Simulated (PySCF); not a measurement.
# C₃H₆F₂Ge: core binding energies at several levels of theory

How much do the core binding energies of C₃H₆F₂Ge (`C=[C](CF)[GeH2][F]`) depend on the level of theory, and what does each level cost?

The runs use PySCF 2.14.0, with density-fitted response routines of our own; the level of theory stands in each step. All values are computed, except where a source is named. Atoms are numbered from 0 throughout.

## 1. The starting structure

12 atoms, charge 0, multiplicity 1; geometry from: GFN2-xTB. The atoms were then displaced at random by about 0.01 Å, so the start is not that level's minimum.

Bonds of the start (Å): C0–C1 1.29, C1–C2 1.50, C2–F3 1.40, C1–Ge4 1.97, Ge4–F5 1.74, C0–H6 1.10, C0–H7 1.10, C2–H8 1.07, C2–H9 1.08, Ge4–H10 1.50, Ge4–H11 1.52.

## 2. Geometry optimisation at PBE0-D3(BJ)/def2-SVP

What the job is given:

```
{"job": {"xc": "PBE0", "basis": "def2-SVP", "d3": "d3bj", "grid": 1, "shake": 0.01, "kind": "geom"}, "charge": 0, "multiplicity": 1}
C     -0.825960     1.456930    -0.006600
C     -0.329040     0.263200    -0.013180
C     -1.061780    -0.936990    -0.540740
F     -0.415180    -2.057500     0.004220
Ge     1.498450    -0.119990     0.624440
F      2.411240    -0.447430    -0.824560
H     -1.829220     1.685660    -0.384200
H     -0.271820     2.329860     0.360570
H     -0.938410    -1.013980    -1.600110
H     -2.102320    -0.963440    -0.241820
H      1.714480    -1.353420     1.455940
H      2.189250     1.128820     1.157020
```

Started as:

```
$ OMP_NUM_THREADS=1 python probes_run.py task.json out
```

This one command runs all jobs of the session in turn.

The program printed:

```text
step   0  E = -2393.51754990  max force = 0.056326
step   1  E = -2393.52384012  max force = 0.009515
step   2  E = -2393.52475491  max force = 0.002089
step   3  E = -2393.52484429  max force = 0.001292
step   4  E = -2393.52492636  max force = 0.001388
step   5  E = -2393.52502704  max force = 0.002053
step   6  E = -2393.52510948  max force = 0.001959
step   7  E = -2393.52516032  max force = 0.001387
step   8  E = -2393.52518010  max force = 0.000694
step   9  E = -2393.52519372  max force = 0.000658
step  10  E = -2393.52520948  max force = 0.000457
step  11  E = -2393.52521422  max force = 0.000386
optimisation converged
```

Run time: 94 s. Hardware: 1 thread of Arm Neoverse V2, shared host; peak memory 0.5 GiB.

The steps of the relaxation:

```csv
step,energy from step 0 (eV),largest force component (eV/Å)
0,0.0000,2.8964
1,-0.1712,0.4893
2,-0.1961,0.1074
3,-0.1985,0.0664
4,-0.2007,0.0714
5,-0.2035,0.1056
6,-0.2057,0.1007
7,-0.2071,0.0713
8,-0.2076,0.0357
9,-0.2080,0.0338
10,-0.2084,0.0235
11,-0.2086,0.0198
```

Close pairs (by a distance rule), those that changed most:

```csv
bond,before (Å),after (Å),change (Å)
C0–C1,1.293,1.337,+0.044
C2–H8,1.069,1.104,+0.035
C1–Ge4,1.973,1.941,-0.032
Ge4–H10,1.503,1.533,+0.030
C2–F3,1.404,1.376,-0.027
C2–H9,1.083,1.104,+0.021
Ge4–H11,1.523,1.538,+0.015
Ge4–F5,1.744,1.750,+0.006
```

The end geometry stands in the next job.

```csv
at the end point,value
point group (found at 0.08 Å tolerance),C1
"rotational constants (GHz, main isotopes)","3.045, 1.791, 1.359"
dipole moment (D),3.02
```

## 3. X-ray photoelectron lines: SCAN, X2C

What the job is given:

```
{"job": {"kind": "xps"}, "charge": 0, "multiplicity": 1}
C     -0.945096     1.455200     0.176892
C     -0.380387     0.250424     0.048468
C     -1.126624    -0.949128    -0.446658
F     -0.725295    -2.072950     0.239344
Ge     1.502988    -0.003942     0.445467
F      2.202717    -0.669015    -1.014066
H     -2.010025     1.618840    -0.030815
H     -0.372369     2.335834     0.484048
H     -0.904984    -1.110301    -1.516258
H     -2.216774    -0.827598    -0.325162
H      1.797193    -1.015956     1.558504
H      2.173415     1.359528     0.683250
```

With the program's defaults for keys left out, this is: delta-SCF UKS SCAN, pcX-2 on the ionised atom, pcseg-1 elsewhere, spin-free X2C.

The program printed:

```text
ground state, core basis on atom 0 (C), 158 functions
  cycle   1  E = -2411.53855876  |g| = 7.10e-01
  cycle   2  E = -2411.29539451  |g| = 1.39e+00
  cycle   3  E = -2411.62556789  |g| = 1.88e-01
  cycle   4  E = -2411.63244572  |g| = 5.67e-02
  cycle   5  E = -2411.63308750  |g| = 1.34e-02
  cycle   6  E = -2411.63311060  |g| = 6.36e-03
  cycle   7  E = -2411.63312293  |g| = 1.87e-03
  cycle   8  E = -2411.63312165  |g| = 9.81e-04
  cycle   9  E = -2411.63312411  |g| = 2.85e-04
  E(ground) = -2411.76258472 Eh
hole in C 1s of atom 0
  cycle   1  E = -2400.35794336  |g| = 1.50e+00
  cycle   2  E = -2398.69140049  |g| = 2.19e+00
  cycle   3  E = -2400.68769046  |g| = 7.47e-01
  cycle   4  E = -2400.85223054  |g| = 4.75e-01
  cycle   5  E = -2400.93324216  |g| = 1.41e-01
  cycle   6  E = -2400.94217487  |g| = 2.42e-02
  cycle   7  E = -2400.94247554  |g| = 9.23e-03
  cycle   8  E = -2400.94252973  |g| = 4.37e-03
  cycle   9  E = -2400.94254566  |g| = 2.54e-03
  cycle  10  E = -2400.94255105  |g| = 1.53e-03
  cycle  11  E = -2400.94255471  |g| = 5.88e-04
  cycle  12  E = -2400.94255626  |g| = 2.47e-04
  E(ion) = -2401.07183879 Eh   <S^2> = 0.7882   hole on atom = 1.000   binding energy = 290.910 eV
ground state, core basis on atom 1 (C), 158 functions
  cycle   1  E = -2411.63524144  |g| = 6.24e-02
  cycle   2  E = -2411.63447826  |g| = 6.07e-02
  cycle   3  E = -2411.63499527  |g| = 4.15e-02
  cycle   4  E = -2411.63545879  |g| = 6.05e-03
  cycle   5  E = -2411.63546604  |g| = 1.45e-03
  cycle   6  E = -2411.63546748  |g| = 3.76e-04
  E(ground) = -2411.76541454 Eh
hole in C 1s of atom 1
  cycle   1  E = -2400.35709810  |g| = 1.52e+00
  cycle   2  E = -2398.94359088  |g| = 2.23e+00
  cycle   3  E = -2400.81862398  |g| = 5.69e-01
  cycle   4  E = -2400.87263822  |g| = 4.69e-01
  cycle   5  E = -2400.94068049  |g| = 1.20e-01
  cycle   6  E = -2400.94600949  |g| = 4.40e-02
  cycle   7  E = -2400.94685190  |g| = 1.29e-02
  cycle   8  E = -2400.94707445  |g| = 6.23e-03
  cycle   9  E = -2400.94721849  |g| = 4.63e-03
  cycle  10  E = -2400.94728018  |g| = 2.73e-03
  cycle  11  E = -2400.94730107  |g| = 2.27e-03
  cycle  12  E = -2400.94731188  |g| = 1.14e-03
  cycle  13  E = -2400.94731593  |g| = 5.99e-04
  cycle  14  E = -2400.94731776  |g| = 1.80e-04
  E(ion) = -2401.07644816 Eh   <S^2> = 0.8266   hole on atom = 1.000   binding energy = 290.862 eV
ground state, core basis on atom 2 (C), 158 functions
  cycle   1  E = -2411.63593587  |g| = 5.82e-02
  cycle   2  E = -2411.63580240  |g| = 2.96e-02
  cycle   3  E = -2411.63562621  |g| = 3.90e-02
  cycle   4  E = -2411.63600246  |g| = 5.95e-03
  cycle   5  E = -2411.63601350  |g| = 8.56e-04
  cycle   6  E = -2411.63601079  |g| = 3.40e-04
  E(ground) = -2411.76474151 Eh
hole in C 1s of atom 2
  cycle   1  E = -2400.30011996  |g| = 1.50e+00
  cycle   2  E = -2397.09145433  |g| = 2.64e+00
  cycle   3  E = -2400.49236342  |g| = 9.33e-01
  cycle   4  E = -2400.76848391  |g| = 4.71e-01
  cycle   5  E = -2400.84717606  |g| = 1.23e-01
  cycle   6  E = -2400.85158048  |g| = 5.87e-02
  cycle   7  E = -2400.85321613  |g| = 2.52e-02
  cycle   8  E = -2400.85353516  |g| = 6.31e-03
  cycle   9  E = -2400.85355807  |g| = 2.25e-03
  cycle  10  E = -2400.85356442  |g| = 1.58e-03
  cycle  11  E = -2400.85356727  |g| = 9.49e-04
  cycle  12  E = -2400.85356774  |g| = 6.55e-04
  cycle  13  E = -2400.85356990  |g| = 4.54e-04
  E(ion) = -2400.98261143 Eh   <S^2> = 0.7725   hole on atom = 1.000   binding energy = 293.397 eV
ground state, core basis on atom 3 (F), 158 functions
  cycle   1  E = -2411.67734339  |g| = 1.17e-01
  cycle   2  E = -2411.67705791  |g| = 5.66e-02
  cycle   3  E = -2411.67699108  |g| = 6.17e-02
  cycle   4  E = -2411.67751573  |g| = 5.49e-03
  cycle   5  E = -2411.67752292  |g| = 1.06e-03
  cycle   6  E = -2411.67752274  |g| = 2.88e-04
  E(ground) = -2411.80891681 Eh
hole in F 1s of atom 3
  cycle   1  E = -2385.32849794  |g| = 2.58e+00
  cycle   2  E = -2384.75835040  |g| = 2.35e+00
  cycle   3  E = -2385.94923343  |g| = 7.16e-01
  cycle   4  E = -2386.09666317  |g| = 4.54e-01
  cycle   5  E = -2386.20433206  |g| = 1.67e-01
  cycle   6  E = -2386.21835813  |g| = 6.48e-02
  cycle   7  E = -2386.22043019  |g| = 7.79e-03
  cycle   8  E = -2386.22043803  |g| = 7.10e-03
  cycle   9  E = -2386.22046163  |g| = 2.51e-03
  cycle  10  E = -2386.22046325  |g| = 8.36e-04
  cycle  11  E = -2386.22046280  |g| = 3.34e-04
  E(ion) = -2386.35740908 Eh   <S^2> = 0.7572   hole on atom = 1.000   binding energy = 692.571 eV
ground state, core basis on atom 5 (F), 158 functions
  cycle   1  E = -2411.67434873  |g| = 1.33e-01
  cycle   2  E = -2411.67267456  |g| = 1.28e-01
  cycle   3  E = -2411.67446437  |g| = 6.50e-02
  cycle   4  E = -2411.67505437  |g| = 1.42e-02
  cycle   5  E = -2411.67508559  |g| = 2.13e-03
  cycle   6  E = -2411.67509171  |g| = 5.24e-04
  cycle   7  E = -2411.67509217  |g| = 2.25e-04
  E(ground) = -2411.80830729 Eh
hole in F 1s of atom 5
  cycle   1  E = -2385.36195912  |g| = 2.59e+00
  cycle   2  E = -2385.18241265  |g| = 2.18e+00
  cycle   3  E = -2386.17108795  |g| = 4.44e-01
  cycle   4  E = -2386.16489235  |g| = 4.01e-01
  cycle   5  E = -2386.26999386  |g| = 7.77e-02
  cycle   6  E = -2386.27232710  |g| = 5.14e-02
  cycle   7  E = -2386.27368644  |g| = 8.88e-03
  cycle   8  E = -2386.27371401  |g| = 5.88e-03
  cycle   9  E = -2386.27372812  |g| = 1.70e-03
  cycle  10  E = -2386.27372961  |g| = 3.83e-04
  E(ion) = -2386.41478939 Eh   <S^2> = 0.7570   hole on atom = 1.000   binding energy = 690.993 eV
```

Run time: 41 s. Hardware: 1 thread of Arm Neoverse V2, shared host; peak memory 0.53 GiB.

The holes in one table. −ε is the ground-state orbital energy:

```csv
hole,stands for,environment,ΔSCF (eV),−ε (eV),⟨S²⟩
C1s on C0,C0,terminal =CH2 carbon,290.91,274.5,0.788
C1s on C1,C1,fully substituted alkene carbon,290.86,274.5,0.827
C1s on C2,C2,allylic sp3 CH2 bonded to F,293.40,276.1,0.773
F1s on F3,F3,fluorine on an sp3 carbon,692.57,666.6,0.757
F1s on F5,F5,fluorine bonded to Ge,690.99,665.6,0.757
```

## 4. Core holes by ΔSCF: B3LYP, X2C

Settings changed since step 3:

```diff
@@ -1,2 +1,2 @@
-{"job": {"kind": "xps"}, "charge": 0, "multiplicity": 1}
+{"job": {"kind": "xps", "xc": "B3LYP"}, "charge": 0, "multiplicity": 1}
 C     -0.945096     1.455200     0.176892
```

Method: delta-SCF UKS B3LYP, pcX-2 on the ionised atom, pcseg-1 elsewhere, spin-free X2C.

The program printed:

```text
ground state, core basis on atom 0 (C), 158 functions
  cycle   1  E = -2411.73200313  |g| = 7.06e-01
  cycle   2  E = -2411.56207520  |g| = 1.24e+00
  cycle   3  E = -2411.82246984  |g| = 1.27e-01
  cycle   4  E = -2411.82541743  |g| = 4.75e-02
  cycle   5  E = -2411.82585929  |g| = 9.48e-03
  cycle   6  E = -2411.82587201  |g| = 4.33e-03
  cycle   7  E = -2411.82587572  |g| = 1.03e-03
  cycle   8  E = -2411.82587507  |g| = 3.40e-04
  E(ground) = -2411.82903710 Eh
hole in C 1s of atom 0
  cycle   1  E = -2400.55468172  |g| = 1.51e+00
  cycle   2  E = -2399.81054254  |g| = 1.86e+00
  cycle   3  E = -2401.07975903  |g| = 3.31e-01
  cycle   4  E = -2401.11693221  |g| = 1.87e-01
  cycle   5  E = -2401.12821246  |g| = 6.32e-02
  cycle   6  E = -2401.12963488  |g| = 1.56e-02
  cycle   7  E = -2401.12975573  |g| = 4.07e-03
  cycle   8  E = -2401.12977636  |g| = 2.76e-03
  cycle   9  E = -2401.12978597  |g| = 1.13e-03
  cycle  10  E = -2401.12978923  |g| = 5.77e-04
  cycle  11  E = -2401.12978937  |g| = 2.69e-04
  E(ion) = -2401.13296773 Eh   <S^2> = 0.7707   hole on atom = 1.000   binding energy = 291.055 eV
ground state, core basis on atom 1 (C), 158 functions
  cycle   1  E = -2411.82775543  |g| = 4.34e-02
  cycle   2  E = -2411.82757402  |g| = 3.25e-02
  cycle   3  E = -2411.82767352  |g| = 2.57e-02
  cycle   4  E = -2411.82783615  |g| = 2.63e-03
  cycle   5  E = -2411.82783866  |g| = 2.19e-04
  E(ground) = -2411.83112180 Eh
hole in C 1s of atom 1
  cycle   1  E = -2400.55550156  |g| = 1.53e+00
  cycle   2  E = -2399.62865655  |g| = 2.02e+00
  cycle   3  E = -2401.05266126  |g| = 4.40e-01
  cycle   4  E = -2401.10831212  |g| = 2.50e-01
  cycle   5  E = -2401.13528827  |g| = 4.99e-02
  cycle   6  E = -2401.13621499  |g| = 1.92e-02
  cycle   7  E = -2401.13637935  |g| = 5.22e-03
  cycle   8  E = -2401.13641868  |g| = 2.97e-03
  cycle   9  E = -2401.13644161  |g| = 1.65e-03
  cycle  10  E = -2401.13645112  |g| = 1.07e-03
  cycle  11  E = -2401.13645209  |g| = 4.05e-04
  E(ion) = -2401.13971781 Eh   <S^2> = 0.7778   hole on atom = 1.000   binding energy = 290.928 eV
ground state, core basis on atom 2 (C), 158 functions
  cycle   1  E = -2411.82799566  |g| = 4.80e-02
  cycle   2  E = -2411.82787564  |g| = 3.63e-02
  cycle   3  E = -2411.82807549  |g| = 1.79e-02
  cycle   4  E = -2411.82813352  |g| = 5.64e-03
  cycle   5  E = -2411.82814407  |g| = 8.19e-04
  cycle   6  E = -2411.82814189  |g| = 1.63e-04
  E(ground) = -2411.83125784 Eh
hole in C 1s of atom 2
  cycle   1  E = -2400.49535957  |g| = 1.51e+00
  cycle   2  E = -2397.56693040  |g| = 2.55e+00
  cycle   3  E = -2400.77707047  |g| = 7.94e-01
  cycle   4  E = -2400.98128382  |g| = 4.03e-01
  cycle   5  E = -2401.03876084  |g| = 9.53e-02
  cycle   6  E = -2401.04198101  |g| = 3.36e-02
  cycle   7  E = -2401.04249520  |g| = 1.37e-02
  cycle   8  E = -2401.04257677  |g| = 2.83e-03
  cycle   9  E = -2401.04258071  |g| = 1.01e-03
  cycle  10  E = -2401.04258254  |g| = 6.69e-04
  cycle  11  E = -2401.04258391  |g| = 3.09e-04
  E(ion) = -2401.04568328 Eh   <S^2> = 0.7611   hole on atom = 1.000   binding energy = 293.490 eV
ground state, core basis on atom 3 (F), 158 functions
  cycle   1  E = -2411.87531461  |g| = 8.34e-02
  cycle   2  E = -2411.87509095  |g| = 5.25e-02
  cycle   3  E = -2411.87526503  |g| = 3.90e-02
  cycle   4  E = -2411.87547243  |g| = 2.01e-03
  cycle   5  E = -2411.87547313  |g| = 9.46e-04
  cycle   6  E = -2411.87547628  |g| = 8.37e-05
  E(ground) = -2411.87874190 Eh
hole in F 1s of atom 3
  cycle   1  E = -2385.53574580  |g| = 2.60e+00
  cycle   2  E = -2385.32847891  |g| = 2.22e+00
  cycle   3  E = -2386.33144790  |g| = 4.78e-01
  cycle   4  E = -2386.36812177  |g| = 3.46e-01
  cycle   5  E = -2386.43259294  |g| = 7.29e-02
  cycle   6  E = -2386.43482984  |g| = 3.26e-02
  cycle   7  E = -2386.43535894  |g| = 2.84e-03
  cycle   8  E = -2386.43536060  |g| = 2.28e-03
  cycle   9  E = -2386.43536326  |g| = 4.20e-04
  E(ion) = -2386.43862780 Eh   <S^2> = 0.7549   hole on atom = 1.000   binding energy = 692.261 eV
ground state, core basis on atom 5 (F), 158 functions
  cycle   1  E = -2411.87415542  |g| = 8.90e-02
  cycle   2  E = -2411.87370597  |g| = 7.13e-02
  cycle   3  E = -2411.87422793  |g| = 3.98e-02
  cycle   4  E = -2411.87445714  |g| = 6.02e-03
  cycle   5  E = -2411.87446420  |g| = 1.15e-03
  cycle   6  E = -2411.87446323  |g| = 1.98e-04
  E(ground) = -2411.87878151 Eh
hole in F 1s of atom 5
  cycle   1  E = -2385.57339980  |g| = 2.60e+00
  cycle   2  E = -2385.58031169  |g| = 2.12e+00
  cycle   3  E = -2386.45838943  |g| = 2.92e-01
  cycle   4  E = -2386.46260902  |g| = 2.16e-01
  cycle   5  E = -2386.49021584  |g| = 3.39e-02
  cycle   6  E = -2386.49065106  |g| = 1.76e-02
  cycle   7  E = -2386.49081057  |g| = 3.10e-03
  cycle   8  E = -2386.49081443  |g| = 1.20e-03
  cycle   9  E = -2386.49081431  |g| = 3.17e-04
  E(ion) = -2386.49561331 Eh   <S^2> = 0.7547   hole on atom = 1.000   binding energy = 690.711 eV
```

Wall time 58 s (1 thread of Arm Neoverse V2, shared host); peak memory 0.72 GiB.

Binding energies by hole, beside the orbital energy of the ground state; the difference holds orbital relaxation and, for a density functional, its self-interaction error:

```csv
hole,stands for,environment,ΔSCF (eV),−ε (eV),⟨S²⟩
C1s on C0,C0,terminal =CH2 carbon,291.05,277.8,0.771
C1s on C1,C1,fully substituted alkene carbon,290.93,277.8,0.778
C1s on C2,C2,allylic sp3 CH2 bonded to F,293.49,279.5,0.761
F1s on F3,F3,fluorine on an sp3 carbon,692.26,672.0,0.755
F1s on F5,F5,fluorine bonded to Ge,690.71,671.0,0.755
```

## 5. Core holes by ΔSCF: PBE0, X2C

Settings changed since step 4:

```diff
@@ -1,2 +1,2 @@
-{"job": {"kind": "xps", "xc": "B3LYP"}, "charge": 0, "multiplicity": 1}
+{"job": {"kind": "xps", "xc": "PBE0"}, "charge": 0, "multiplicity": 1}
 C     -0.945096     1.455200     0.176892
```

Level: delta-SCF UKS PBE0, pcX-2 on the ionised atom, pcseg-1 elsewhere, spin-free X2C.

The program printed:

```text
ground state, core basis on atom 0 (C), 158 functions
  cycle   1  E = -2411.08449691  |g| = 6.59e-01
  cycle   2  E = -2410.97220146  |g| = 1.07e+00
  cycle   3  E = -2411.16466809  |g| = 9.90e-02
  cycle   4  E = -2411.16637918  |g| = 4.09e-02
  cycle   5  E = -2411.16671650  |g| = 7.85e-03
  cycle   6  E = -2411.16672566  |g| = 3.61e-03
  cycle   7  E = -2411.16672944  |g| = 7.77e-04
  cycle   8  E = -2411.16673134  |g| = 2.74e-04
  E(ground) = -2411.16929763 Eh
hole in C 1s of atom 0
  cycle   1  E = -2399.91558724  |g| = 1.51e+00
  cycle   2  E = -2399.35625749  |g| = 1.72e+00
  cycle   3  E = -2400.44508222  |g| = 3.14e-01
  cycle   4  E = -2400.48220128  |g| = 1.44e-01
  cycle   5  E = -2400.48967200  |g| = 4.40e-02
  cycle   6  E = -2400.49040769  |g| = 1.38e-02
  cycle   7  E = -2400.49050758  |g| = 4.64e-03
  cycle   8  E = -2400.49054783  |g| = 3.24e-03
  cycle   9  E = -2400.49056577  |g| = 1.38e-03
  cycle  10  E = -2400.49057236  |g| = 6.38e-04
  cycle  11  E = -2400.49057361  |g| = 2.13e-04
  E(ion) = -2400.49316750 Eh   <S^2> = 0.7804   hole on atom = 1.000   binding energy = 290.512 eV
ground state, core basis on atom 1 (C), 158 functions
  cycle   1  E = -2411.16964040  |g| = 5.99e-02
  cycle   2  E = -2411.16944345  |g| = 3.44e-02
  cycle   3  E = -2411.16944652  |g| = 3.42e-02
  cycle   4  E = -2411.16974158  |g| = 8.99e-04
  cycle   5  E = -2411.16974060  |g| = 1.81e-04
  E(ground) = -2411.17241217 Eh
hole in C 1s of atom 1
  cycle   1  E = -2399.91496986  |g| = 1.53e+00
  cycle   2  E = -2399.16135289  |g| = 1.90e+00
  cycle   3  E = -2400.41952651  |g| = 4.17e-01
  cycle   4  E = -2400.47483487  |g| = 2.14e-01
  cycle   5  E = -2400.49482090  |g| = 4.16e-02
  cycle   6  E = -2400.49554640  |g| = 1.53e-02
  cycle   7  E = -2400.49568141  |g| = 5.83e-03
  cycle   8  E = -2400.49575446  |g| = 3.67e-03
  cycle   9  E = -2400.49580350  |g| = 2.11e-03
  cycle  10  E = -2400.49581984  |g| = 1.14e-03
  cycle  11  E = -2400.49582096  |g| = 4.66e-04
  E(ion) = -2400.49847697 Eh   <S^2> = 0.7924   hole on atom = 1.000   binding energy = 290.453 eV
ground state, core basis on atom 2 (C), 158 functions
  cycle   1  E = -2411.16948348  |g| = 6.27e-02
  cycle   2  E = -2411.16939692  |g| = 3.33e-02
  cycle   3  E = -2411.16950469  |g| = 2.42e-02
  cycle   4  E = -2411.16962697  |g| = 5.60e-03
  cycle   5  E = -2411.16963473  |g| = 5.60e-04
  cycle   6  E = -2411.16963591  |g| = 1.58e-04
  E(ground) = -2411.17215122 Eh
hole in C 1s of atom 2
  cycle   1  E = -2399.85893151  |g| = 1.51e+00
  cycle   2  E = -2398.18780858  |g| = 2.22e+00
  cycle   3  E = -2400.27549183  |g| = 5.36e-01
  cycle   4  E = -2400.36751823  |g| = 3.16e-01
  cycle   5  E = -2400.40192337  |g| = 7.72e-02
  cycle   6  E = -2400.40422443  |g| = 2.89e-02
  cycle   7  E = -2400.40461336  |g| = 9.01e-03
  cycle   8  E = -2400.40465732  |g| = 2.80e-03
  cycle   9  E = -2400.40466847  |g| = 1.28e-03
  cycle  10  E = -2400.40466900  |g| = 9.39e-04
  cycle  11  E = -2400.40466995  |g| = 2.52e-04
  E(ion) = -2400.40717320 Eh   <S^2> = 0.7650   hole on atom = 1.000   binding energy = 292.930 eV
ground state, core basis on atom 3 (F), 158 functions
  cycle   1  E = -2411.21674370  |g| = 1.10e-01
  cycle   2  E = -2411.21656549  |g| = 4.88e-02
  cycle   3  E = -2411.21659073  |g| = 4.77e-02
  cycle   4  E = -2411.21691446  |g| = 2.27e-03
  cycle   5  E = -2411.21691288  |g| = 8.48e-04
  cycle   6  E = -2411.21691301  |g| = 1.11e-04
  E(ground) = -2411.21958585 Eh
hole in F 1s of atom 3
  cycle   1  E = -2384.89553453  |g| = 2.60e+00
  cycle   2  E = -2384.85760204  |g| = 2.08e+00
  cycle   3  E = -2385.73135176  |g| = 3.96e-01
  cycle   4  E = -2385.75494085  |g| = 2.79e-01
  cycle   5  E = -2385.79688152  |g| = 5.25e-02
  cycle   6  E = -2385.79805863  |g| = 2.21e-02
  cycle   7  E = -2385.79830355  |g| = 2.01e-03
  cycle   8  E = -2385.79830517  |g| = 1.63e-03
  cycle   9  E = -2385.79830492  |g| = 3.37e-04
  E(ion) = -2385.80098019 Eh   <S^2> = 0.7556   hole on atom = 1.000   binding energy = 691.675 eV
ground state, core basis on atom 5 (F), 158 functions
  cycle   1  E = -2411.21528552  |g| = 1.20e-01
  cycle   2  E = -2411.21474101  |g| = 8.36e-02
  cycle   3  E = -2411.21545783  |g| = 4.80e-02
  cycle   4  E = -2411.21580083  |g| = 6.31e-03
  cycle   5  E = -2411.21580802  |g| = 1.15e-03
  cycle   6  E = -2411.21580763  |g| = 2.03e-04
  E(ground) = -2411.21941263 Eh
hole in F 1s of atom 5
  cycle   1  E = -2384.93435020  |g| = 2.60e+00
  cycle   2  E = -2385.05394798  |g| = 2.01e+00
  cycle   3  E = -2385.83388896  |g| = 2.48e-01
  cycle   4  E = -2385.83988384  |g| = 1.63e-01
  cycle   5  E = -2385.85511452  |g| = 2.62e-02
  cycle   6  E = -2385.85538381  |g| = 1.27e-02
  cycle   7  E = -2385.85546745  |g| = 2.20e-03
  cycle   8  E = -2385.85546829  |g| = 9.66e-04
  cycle   9  E = -2385.85546981  |g| = 2.89e-04
  E(ion) = -2385.85956629 Eh   <S^2> = 0.7553   hole on atom = 1.000   binding energy = 690.077 eV
```

Wall time 59 s (1 thread of Arm Neoverse V2, shared host); peak memory 0.63 GiB.

The holes in one table. −ε is the ground-state orbital energy:

```csv
hole,stands for,environment,ΔSCF (eV),−ε (eV),⟨S²⟩
C1s on C0,C0,terminal =CH2 carbon,290.51,279.2,0.780
C1s on C1,C1,fully substituted alkene carbon,290.45,279.3,0.792
C1s on C2,C2,allylic sp3 CH2 bonded to F,292.93,280.8,0.765
F1s on F3,F3,fluorine on an sp3 carbon,691.68,674.5,0.756
F1s on F5,F5,fluorine bonded to Ge,690.08,673.4,0.755
```

[end of part 1 of 3]
